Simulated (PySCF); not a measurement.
# C₇H₁₁O−: runs on many settings

Which settings matter for C₇H₁₁O− (`C=C([O-])CCC1CC1`), and how do bad ones show?

The runs use PySCF 2.14.0, with density-fitted response routines of our own; the level of theory stands in each step. All values are computed, except where a source is named. Atoms are numbered from 0 throughout.

### Step 1. The molecule as given

19 atoms, charge -1, multiplicity 1; geometry from: GFN2-xTB.

Bonds of the start (Å): C0–C1 1.36, C1–O2 1.27, C1–C3 1.56, C3–C4 1.53, C4–C5 1.51, C5–C6 1.50, C6–C7 1.50, C7–C5 1.50, C0–H8 1.08, C0–H9 1.08, C3–H10 1.10, C3–H11 1.09, C4–H12 1.09, C4–H13 1.10, C5–H14 1.09, C6–H15 1.08, C6–H16 1.08, C7–H17 1.08, C7–H18 1.08.

### Step 2. Indirect couplings: revPBE/def2-SVP

The job: settings as JSON, then the geometry in Å.

```
{"job": {"kind": "j", "xc": "revPBE", "basis": "def2-SVP"}, "charge": -1, "multiplicity": 1}
C      3.459640    -0.035934     0.189562
C      2.277659    -0.158714    -0.462473
O      2.057801    -0.738725    -1.568876
C      1.041691     0.495146     0.230274
C     -0.082856    -0.529653     0.345524
C     -1.401252     0.080678     0.754915
C     -2.285884     0.709941    -0.276801
C     -2.696413    -0.576296     0.377565
H      3.546229     0.482826     1.135393
H      4.372937    -0.440645    -0.221774
H      0.698250     1.328174    -0.394013
H      1.306936     0.891391     1.214508
H     -0.175301    -1.010761    -0.631259
H      0.205357    -1.298724     1.070287
H     -1.375501     0.568185     1.725577
H     -2.830225     1.611266    -0.027001
H     -1.958732     0.669021    -1.304601
H     -3.520992    -0.558278     1.078496
H     -2.649147    -1.479648    -0.212434
```

With the program's defaults for keys left out, this is: revPBE/def2-SVP indirect spin-spin coupling, non-relativistic, gas phase.

Started as:

```
> OMP_NUM_THREADS=1 python probes_run.py task.json out
```

This one command runs all jobs of the session in turn.

The program printed:

```text
coarse grid: 15512 points
cycle   1  E = -347.8437022735  dE =  8.408e-01  |g| = 1.052e+00  |ddm| = 4.624e+00
cycle   2  E = -342.2358264324  dE =  5.608e+00  |g| = 3.140e+00  |ddm| = 3.362e+01
cycle   3  E = -347.8867772708  dE = -5.651e+00  |g| = 9.088e-01  |ddm| = 3.358e+01
cycle   4  E = -348.1016465368  dE = -2.149e-01  |g| = 2.421e-01  |ddm| = 1.371e+00
cycle   5  E = -348.0919087230  dE =  9.738e-03  |g| = 3.362e-01  |ddm| = 9.901e-01
cycle   6  E = -348.1222923259  dE = -3.038e-02  |g| = 6.153e-02  |ddm| = 5.490e-01
cycle   7  E = -348.1231894617  dE = -8.971e-04  |g| = 1.734e-02  |ddm| = 9.373e-02
cycle   8  E = -348.1232497553  dE = -6.029e-05  |g| = 8.451e-03  |ddm| = 3.140e-02
cycle   9  E = -348.1232652035  dE = -1.545e-05  |g| = 1.878e-03  |ddm| = 1.182e-02
cycle  10  E = -348.1232659050  dE = -7.015e-07  |g| = 6.569e-04  |ddm| = 2.961e-03
final grid: 148760 points
cycle  11  E = -348.1931255906  dE = -2.104e-05  |g| = 1.884e-02  |ddm| = 6.507e-02
cycle  12  E = -348.1927464350  dE =  3.792e-04  |g| = 4.552e-02  |ddm| = 7.639e-02
cycle  13  E = -348.1931875021  dE = -4.411e-04  |g| = 9.150e-03  |ddm| = 7.005e-02
cycle  14  E = -348.1932087545  dE = -2.125e-05  |g| = 9.599e-04  |ddm| = 1.650e-02
cycle  15  E = -348.1932089421  dE = -1.876e-07  |g| = 3.989e-04  |ddm| = 1.903e-03
cycle  16  E = -348.1932089889  dE = -4.674e-08  |g| = 5.338e-05  |ddm| = 6.758e-04
cycle  17  E = -348.1932089895  dE = -6.125e-10  |g| = 2.385e-05  |ddm| = 1.101e-04
converged SCF energy = -348.1932089895

Indirect spin-spin couplings (Hz)
  i      j    bonds     total        FC       PSO       DSO        SD
  0 C    1 C    1    197.170   202.490    -5.569     0.250         -
  0 C    2 O    2     -9.398   -11.449     1.999     0.052         -
  0 C    3 C    2     40.179    40.341    -0.163     0.001         -
  0 C    4 C    3      2.021     1.976     0.086    -0.040         -
  0 C    5 C    4      0.858     0.849     0.047    -0.038         -
  0 C    6 C    5      0.323     0.327     0.035    -0.039         -
  0 C    7 C    5      1.233     1.221     0.056    -0.043         -
  0 C    8 H    1    187.462   184.970     1.680     0.812         -
  0 C    9 H    1    190.974   188.802     1.376     0.796         -
  0 C   10 H    3      2.092     2.209     0.166    -0.284         -
  0 C   11 H    3      0.869     0.756    -0.028     0.141         -
  0 C   12 H    4     -0.270    -0.221     0.204    -0.253         -
  0 C   14 H    5      0.226     0.237     0.109    -0.120         -
  1 C    2 O    1     31.992    23.540     8.569    -0.117         -
  1 C    3 C    1     69.866    70.275    -0.705     0.296         -
  1 C    4 C    2     -2.891    -2.865    -0.100     0.073         -
  1 C    5 C    3      8.226     8.244     0.002    -0.020         -
  1 C    7 C    4      0.295     0.304     0.025    -0.034         -
  1 C    8 H    2      0.545     1.789    -0.978    -0.267         -
  1 C    9 H    2     -0.275     1.072    -1.057    -0.290         -
  1 C   10 H    2     -7.151    -7.245    -0.062     0.157         -
  1 C   11 H    2     -4.491    -4.363    -0.217     0.088         -
  1 C   12 H    3      2.332     2.356    -0.281     0.257         -
  1 C   13 H    3      0.930     0.817    -0.074     0.188         -
  1 C   14 H    4     -0.337    -0.293     0.091    -0.135         -
  2 O    3 C    2     -8.290    -9.086     0.786     0.010         -
  2 O    4 C    3     -2.948    -3.068     0.134    -0.014         -
  2 O    5 C    4     -0.337    -0.356     0.003     0.016         -
  2 O    7 C    5     -0.199    -0.196    -0.015     0.013         -
  2 O    8 H    3     -1.986    -3.236     0.912     0.338         -
  2 O    9 H    3      0.314    -0.585     0.818     0.081         -
  2 O   10 H    3     -0.119    -0.154    -0.009     0.044         -
  2 O   11 H    3     -1.380    -1.949     0.279     0.291         -
  2 O   12 H    4      0.506     0.464     0.282    -0.240         -
  2 O   14 H    5     -0.306    -0.382    -0.055     0.130         -
  3 C    4 C    1     80.542    81.024    -0.726     0.244         -
  3 C    5 C    2     -3.351    -3.203    -0.199     0.051         -
  3 C    6 C    3      1.424     1.442    -0.026     0.008         -
  3 C    7 C    3      4.575     4.700    -0.070    -0.055         -
  3 C    8 H    3      2.640     2.594    -0.088     0.133         -
  3 C    9 H    3     10.402    10.588     0.247    -0.432         -
  3 C   10 H    1    152.631   150.842     0.749     1.040         -
  3 C   11 H    1    153.518   151.711     0.789     1.018         -
  3 C   12 H    2     -6.647    -6.816     0.109     0.060         -
  3 C   13 H    2     -4.831    -4.823     0.009    -0.017         -
  3 C   14 H    3      0.853     0.803    -0.033     0.083         -
  3 C   16 H    4     -0.151    -0.187    -0.067     0.102         -
  3 C   17 H    4      0.494     0.595     0.167    -0.268         -
  3 C   18 H    4     -0.324    -0.251     0.106    -0.179         -
  4 C    5 C    1     89.124    89.550    -0.690     0.264         -
  4 C    6 C    2     -1.966    -1.864    -0.104     0.001         -
  4 C    7 C    2     -1.161    -1.024    -0.136    -0.002         -
  4 C   10 H    2     -6.269    -6.298     0.023     0.006         -
  4 C   11 H    2     -4.831    -4.788    -0.003    -0.040         -
  4 C   12 H    1    161.144   159.688     0.368     1.088         -
  4 C   13 H    1    156.215   154.517     0.670     1.028         -
  4 C   14 H    2     -2.239    -2.227     0.084    -0.096         -
  4 C   15 H    3      2.294     2.441     0.218    -0.366         -
  4 C   16 H    3      4.659     4.601    -0.072     0.130         -
  4 C   17 H    3      2.373     2.524     0.212    -0.363         -
  4 C   18 H    3      5.033     4.966    -0.045     0.113         -
  5 C    6 C    1     42.207    42.866    -0.875     0.217         -
  5 C    7 C    1     37.364    37.954    -0.803     0.213         -
  5 C    9 H    5      0.684     0.739     0.147    -0.202         -
  5 C   10 H    3      3.702     3.633    -0.148     0.217         -
  5 C   11 H    3      1.697     1.664    -0.073     0.106         -
  5 C   12 H    2     -7.117    -7.157     0.025     0.015         -
  5 C   13 H    2     -4.392    -4.380    -0.028     0.016         -
  5 C   14 H    1    199.037   197.412     0.494     1.131         -
  5 C   15 H    2     -3.613    -3.624     0.284    -0.274         -
  5 C   16 H    2     -4.272    -4.320     0.273    -0.224         -
  5 C   17 H    2     -3.161    -3.177     0.296    -0.280         -
  5 C   18 H    2     -3.829    -3.890     0.302    -0.241         -
  6 C    7 C    1     37.520    37.713    -0.378     0.185         -
  6 C   12 H    3      2.995     2.880     0.008     0.107         -
  6 C   13 H    3      9.793     9.963     0.251    -0.421         -
  6 C   14 H    2     -3.418    -3.378     0.221    -0.261         -
  6 C   15 H    1    195.562   193.941     0.746     0.874         -
  6 C   16 H    1    200.259   198.844     0.512     0.903         -
  6 C   17 H    2     -4.000    -4.070     0.414    -0.344         -
  6 C   18 H    2     -3.804    -3.878     0.393    -0.319         -
  7 C    9 H    6      0.161     0.204     0.130    -0.173         -
  7 C   10 H    4     -0.171    -0.109     0.129    -0.192         -
  7 C   11 H    4     -0.419    -0.323     0.151    -0.247         -
  7 C   12 H    3      3.003     2.892     0.010     0.101         -
  7 C   13 H    3      0.786     0.831     0.060    -0.105         -
  7 C   14 H    2     -2.740    -2.706     0.236    -0.270         -
  7 C   15 H    2     -3.957    -4.015     0.403    -0.345         -
  7 C   16 H    2     -3.786    -3.855     0.384    -0.315         -
  7 C   17 H    1    193.087   191.423     0.804     0.859         -
  7 C   18 H    1    199.209   197.719     0.608     0.881         -
  8 H    9 H    2     -0.519    -0.335     2.969    -3.153         -
  8 H   10 H    4     -0.834    -0.573     0.498    -0.759         -
  8 H   11 H    4      0.753     0.115    -1.497     2.136         -
  8 H   12 H    5     -0.386    -0.012     0.713    -1.086         -
  8 H   16 H    7     -0.158    -0.008     0.343    -0.493         -
  8 H   18 H    7     -0.156     0.002     0.380    -0.538         -
  9 H   10 H    4     -1.151    -0.606     1.038    -1.583         -
  9 H   11 H    4      0.214     0.729     0.994    -1.509         -
  9 H   12 H    5     -0.317     0.032     0.650    -0.999         -
  9 H   13 H    5     -0.154     0.092     0.461    -0.707         -
  9 H   14 H    6     -0.256    -0.021     0.536    -0.770         -
  9 H   15 H    7     -0.219    -0.001     0.485    -0.702         -
  9 H   16 H    7     -0.185    -0.003     0.378    -0.560         -
  9 H   17 H    7     -0.157     0.050     0.481    -0.688         -
  9 H   18 H    7     -0.166    -0.001     0.366    -0.531         -
 10 H   11 H    2    -10.071    -9.931     1.568    -1.708         -
 10 H   12 H    3      1.250     1.171     0.184    -0.105         -
 10 H   13 H    3      7.893     8.707     1.726    -2.541         -
 10 H   14 H    4     -0.173    -0.155     0.054    -0.072         -
 10 H   15 H    5      0.186     0.142    -0.172     0.216         -
 10 H   16 H    5      0.510     0.051    -1.058     1.518         -
 10 H   18 H    5     -0.177     0.020     0.506    -0.703         -
 11 H   12 H    3      7.650     8.451     1.674    -2.475         -
 11 H   13 H    3      2.852     2.741     0.017     0.093         -
 11 H   14 H    4      0.298    -0.087    -0.801     1.185         -
 11 H   16 H    5     -0.226     0.016     0.555    -0.796         -
 11 H   17 H    5     -0.187     0.052     0.595    -0.834         -
 11 H   18 H    5     -0.260     0.047     0.749    -1.056         -
 12 H   13 H    2    -12.511   -12.324     1.347    -1.533         -
 12 H   14 H    3      6.991     7.847     1.737    -2.593         -
 12 H   15 H    4     -0.751    -0.306     1.036    -1.482         -
 12 H   16 H    4      0.274    -0.311    -1.152     1.736         -
 12 H   17 H    4     -0.675    -0.235     1.027    -1.466         -
 12 H   18 H    4      0.311    -0.245    -1.093     1.649         -
 13 H   14 H    3      1.904     1.949     0.224    -0.269         -
 13 H   15 H    4      0.340     0.868     1.220    -1.748         -
 13 H   16 H    4     -0.934    -0.484     1.001    -1.450         -
 13 H   17 H    4     -0.527    -0.216     0.612    -0.923         -
 13 H   18 H    4     -0.204    -0.195    -0.026     0.016         -
 14 H   15 H    3      5.813     5.807     0.184    -0.178         -
 14 H   16 H    3      2.443     3.307     1.798    -2.662         -
 14 H   17 H    3      5.592     5.594     0.206    -0.207         -
 14 H   18 H    3      2.291     3.158     1.819    -2.686         -
 15 H   16 H    2     -6.504    -5.893     2.214    -2.825         -
 15 H   17 H    3      5.949     5.994     0.382    -0.427         -
 15 H   18 H    3      2.429     3.281     1.881    -2.733         -
 16 H   17 H    3      2.479     3.328     1.878    -2.726         -
 16 H   18 H    3      5.896     5.881     0.242    -0.228         -
 17 H   18 H    2     -6.102    -5.498     2.274    -2.877         -
```

Wall time 30 s (1 thread of Intel Xeon Platinum 8488C, shared host); peak memory 0.55 GiB.

The basis is not made for couplings: without tight functions at the nuclei these values are rough.

Beyond four bonds or across contacts, the largest of 1 Hz or more: C0–C7 1.2 Hz.

Couplings of 1 Hz or more over one to four bonds, nine at most for each number, with means over like pairs (isotopes 13C, 1H, 17O):

| pair | bonds | J (Hz) | Fermi contact (Hz) | dihedral (°) |
| --- | --- | --- | --- | --- |
| C6–H16 | 1 | 199.7 | 198.3 | – |
| C5–H14 | 1 | 199.0 | 197.4 | – |
| C0–C1 | 1 | 197.2 | 202.5 | – |
| C6–H15 | 1 | 194.3 | 192.7 | – |
| C0–H9 | 1 | 191.0 | 188.8 | – |
| C0–H8 | 1 | 187.5 | 185.0 | – |
| C4–H12 | 1 | 158.7 | 157.1 | – |
| C3–H10 | 1 | 153.1 | 151.3 | – |
| C4–C5 | 1 | 89.1 | 89.5 | – |
| C0–C3 | 2 | 40.2 | 40.3 | – |
| H12–H13 | 2 | -12.5 | -12.3 | – |
| H10–H11 | 2 | -10.1 | -9.9 | – |
| C0–O2 | 2 | -9.4 | -11.4 | – |
| O2–C3 | 2 | -8.3 | -9.1 | – |
| H15–H16 | 2 | -6.3 | -5.7 | – |
| C1–H10 | 2 | -5.8 | -5.8 | – |
| C5–H12 | 2 | -5.8 | -5.8 | – |
| C3–H12 | 2 | -5.7 | -5.8 | – |
| C3–H9 | 3 | 10.4 | 10.6 | -179 |
| C1–C5 | 3 | 8.2 | 8.2 | -169 |
| H10–H13 | 3 | 7.8 | 8.6 | -173 |
| C6–H13 | 3 | 6.4 | 6.4 | – |
| H15–H17 | 3 | 5.9 | 6.0 | 0 |
| H16–H18 | 3 | 5.9 | 5.9 | 0 |
| H14–H15 | 3 | 5.7 | 5.7 | 1 |
| C4–H16 | 3 | 4.8 | 4.8 | 2 |
| H12–H14 | 3 | 4.4 | 4.9 | – |

Means hide unlike values in this fixed geometry: C6–H13 from 3.0 to 9.8 Hz; H12–H14 from 1.9 to 7.0 Hz. They hold only if the pairs exchange fast.

The spin-dipole term was not solved, so all couplings lack that part.

The response was solved for the nuclei of C, H alone, so couplings that need other nuclei can be missing.

Quadrupole couplings from the field gradients of the same density:

| atom | isotope | eQq/h (MHz) | η |
| --- | --- | --- | --- |
| O2 | 17O | 7.112 | 0.90 |

### Step 3. Shielding tensors: X3LYP/pcX-1

Settings changed since step 2:

```diff
@@ -1,2 +1,2 @@
-{"job": {"kind": "j", "xc": "revPBE", "basis": "def2-SVP"}, "charge": -1, "multiplicity": 1}
+{"job": {"kind": "nmr", "xc": "X3LYP", "basis": "pcX-1", "pop": false, "scf": {"max_cycle": 74}}, "charge": -3, "multiplicity": 1}
 C      3.459640    -0.035934     0.189562
```

Method: X3LYP/pcX-1.

The program printed:

```text
KeyError: 'Element h (Z=1) not found in basis pcX-1 version 1'
```

Wall time 0.02 s (1 thread of Intel Xeon Platinum 8488C, shared host).

Why it failed: The basis pcX-1 has no functions for an element of the molecule, so the input was refused before any integral. Besides, the charge was set to -3 in this input. The remedy is to choose a basis that covers all elements, and undo the other change.

### Step 4. Shielding tensors: HF/pcSseg-1

Settings changed since step 3:

```diff
@@ -1,2 +1,2 @@
-{"job": {"kind": "nmr", "xc": "X3LYP", "basis": "pcX-1", "pop": false, "scf": {"max_cycle": 74}}, "charge": -3, "multiplicity": 1}
+{"job": {"kind": "nmr", "xc": "HF", "basis": "pcSseg-1", "pop": false, "scf": {"conv": 1e-15, "max_cycle": 78}}, "charge": -1, "multiplicity": 1}
 C      3.459640    -0.035934     0.189562
```

Level: GIAO HF/pcSseg-1 NMR shielding, non-relativistic, gas phase.

The program printed:

```text
final grid: 148760 points
cycle   1  E = -346.0534819621  dE =  1.943e+00  |g| = 8.049e-01  |ddm| = 3.735e+00
cycle   2  E = -346.1636261584  dE = -1.101e-01  |g| = 5.581e-01  |ddm| = 1.457e+00
cycle   3  E = -346.2193793954  dE = -5.575e-02  |g| = 9.457e-02  |ddm| = 6.780e-01
cycle   4  E = -346.2221346002  dE = -2.755e-03  |g| = 2.287e-02  |ddm| = 1.148e-01
cycle   5  E = -346.2223056762  dE = -1.711e-04  |g| = 5.910e-03  |ddm| = 3.382e-02
cycle   6  E = -346.2223317283  dE = -2.605e-05  |g| = 2.562e-03  |ddm| = 1.769e-02
cycle   7  E = -346.2223367439  dE = -5.016e-06  |g| = 9.646e-04  |ddm| = 9.352e-03
cycle   8  E = -346.2223375205  dE = -7.765e-07  |g| = 3.524e-04  |ddm| = 3.586e-03
cycle   9  E = -346.2223376090  dE = -8.849e-08  |g| = 9.066e-05  |ddm| = 1.197e-03
cycle  10  E = -346.2223376145  dE = -5.568e-09  |g| = 2.941e-05  |ddm| = 2.378e-04
cycle  11  E = -346.2223376151  dE = -5.452e-10  |g| = 9.026e-06  |ddm| = 7.748e-05
cycle  12  E = -346.2223376151  dE = -3.479e-11  |g| = 2.633e-06  |ddm| = 1.537e-05
cycle  13  E = -346.2223376151  dE = -2.046e-12  |g| = 8.898e-07  |ddm| = 4.774e-06
cycle  14  E = -346.2223376151  dE = -1.592e-12  |g| = 3.596e-07  |ddm| = 2.302e-06
cycle  15  E = -346.2223376151  dE =  1.137e-13  |g| = 1.116e-07  |ddm| = 1.035e-06
cycle  16  E = -346.2223376151  dE = -3.411e-13  |g| = 3.394e-08  |ddm| = 2.889e-07
cycle  17  E = -346.2223376151  dE = -5.684e-13  |g| = 2.033e-08  |ddm| = 4.281e-08
cycle  18  E = -346.2223376151  dE =  1.478e-12  |g| = 1.470e-08  |ddm| = 3.202e-08
cycle  19  E = -346.2223376151  dE = -1.137e-12  |g| = 1.186e-08  |ddm| = 1.054e-08
cycle  20  E = -346.2223376151  dE =  9.095e-13  |g| = 1.073e-08  |ddm| = 5.932e-09
cycle  21  E = -346.2223376151  dE =  2.274e-13  |g| = 9.491e-09  |ddm| = 5.142e-09
cycle  22  E = -346.2223376151  dE = -1.592e-12  |g| = 5.790e-09  |ddm| = 1.945e-08
cycle  23  E = -346.2223376151  dE =  1.023e-12  |g| = 6.950e-09  |ddm| = 1.503e-08
cycle  24  E = -346.2223376151  dE = -3.411e-13  |g| = 6.355e-09  |ddm| = 1.965e-09
cycle  25  E = -346.2223376151  dE =  3.411e-13  |g| = 4.852e-09  |ddm| = 5.987e-09
cycle  26  E = -346.2223376151  dE =  1.137e-13  |g| = 4.015e-09  |ddm| = 3.859e-09
cycle  27  E = -346.2223376151  dE =  3.411e-13  |g| = 3.455e-09  |ddm| = 2.432e-09
cycle  28  E = -346.2223376151  dE =  5.684e-13  |g| = 3.055e-09  |ddm| = 1.938e-09
cycle  29  E = -346.2223376151  dE = -6.821e-13  |g| = 2.743e-09  |ddm| = 1.765e-09
cycle  30  E = -346.2223376151  dE =  0.000e+00  |g| = 2.471e-09  |ddm| = 1.663e-09
converged SCF energy = -346.2223376151

GIAO shielding tensors (ppm)
atom      isotropic    diamagn.    paramagn.     s11        s22        s33       span
  0 C      142.197     254.919    -112.722     69.212    147.222    210.157    140.945
  1 C        9.387     240.412    -231.025   -113.692     22.929    118.924    232.616
  2 O       84.015     406.503    -322.488    -85.184    -40.099    377.328    462.513
  3 C      149.825     247.462     -97.637    129.590    144.405    175.478     45.888
  4 C      159.881     245.016     -85.135    146.212    156.209    177.222     31.010
  5 C      181.666     245.273     -63.607    149.261    168.801    226.938     77.677
  6 C      190.864     251.038     -60.174    159.922    183.823    228.847     68.925
  7 C      190.492     255.285     -64.792    161.948    182.625    226.905     64.957
  8 H       30.151      33.618      -3.467     26.910     28.398     35.145      8.235
  9 H       30.154      31.115      -0.961     26.711     26.969     36.781     10.070
 10 H       30.714      33.330      -2.616     26.332     31.910     33.901      7.569
 11 H       30.695      34.266      -3.571     26.576     30.490     35.018      8.443
 12 H       30.621      32.702      -2.081     24.378     30.639     36.845     12.467
 13 H       30.794      32.523      -1.729     25.211     30.971     36.199     10.988
 14 H       31.885      32.455      -0.570     24.749     29.747     41.158     16.409
 15 H       32.266      31.667       0.599     26.395     27.302     43.101     16.706
 16 H       32.205      32.150       0.055     26.403     29.107     41.104     14.700
 17 H       32.284      31.743       0.541     25.992     27.595     43.266     17.274
 18 H       32.367      32.444      -0.076     25.899     29.652     41.550     15.651
```

It took 16 s on 1 thread of Intel Xeon Platinum 8488C, shared host; peak memory 0.8 GiB.

Despite a needlessly tight threshold, the SCF converged in 30 cycles.

The references, computed at this level on geometries of the same kind, shield at (ppm): ¹H TMS 32.15, ¹³C TMS 193.4, ¹⁷O H2O 334.7. Their shielding less the atom's gives the shift. The references are single molecules in the gas phase, so shifts against H2O, NH3, PH3, H3PO4 or CFCl3 are not on the usual liquid scales and can be off by tens of ppm. Atoms listed in one row are averaged.

| atoms | environment | σ (ppm) | δ (ppm) |
| --- | --- | --- | --- |
| C1 | fully substituted alkene carbon | 9.4 | 184.0 |
| C0 | terminal =CH2 carbon | 142.2 | 51.2 |
| C3 | allylic sp3 CH2 | 149.8 | 43.6 |
| C4 | sp3 CH2 | 159.9 | 33.5 |
| C5 | three-membered-ring carbon | 181.7 | 11.7 |
| C6, C7 | three-membered-ring carbon | 190.7 | 2.7 |
| H8 | hydrogen on a terminal =CH2 carbon | 30.15 | 2.00 |
| H9 | hydrogen on a terminal =CH2 carbon | 30.15 | 2.00 |
| H10, H11 | hydrogen on an allylic sp3 CH2 | 30.70 | 1.45 |
| H12, H13 | hydrogen on an sp3 CH2 | 30.71 | 1.44 |
| H14 | hydrogen on a three-membered-ring carbon | 31.88 | 0.27 |
| H15, H17 | hydrogen on a three-membered-ring carbon | 32.28 | -0.12 |
| H16, H18 | hydrogen on a three-membered-ring carbon | 32.29 | -0.13 |
| O2 | oxygen bonded to C | 84.0 | 250.7 |

Ring of atoms C5, C6, C7: NICS(0) -43.5, NICS(1) -9.2, NICS(1)zz -23.4 ppm (means of both faces). The ring holds saturated atoms, so no π current runs round it: these values come from its σ bonds, any local π bonds and neighbouring rings, and say nothing of aromaticity.

In rings of three or four atoms NICS is ruled by the nearby σ bonds, so it says little on aromaticity.

[end of part 1 of 2]
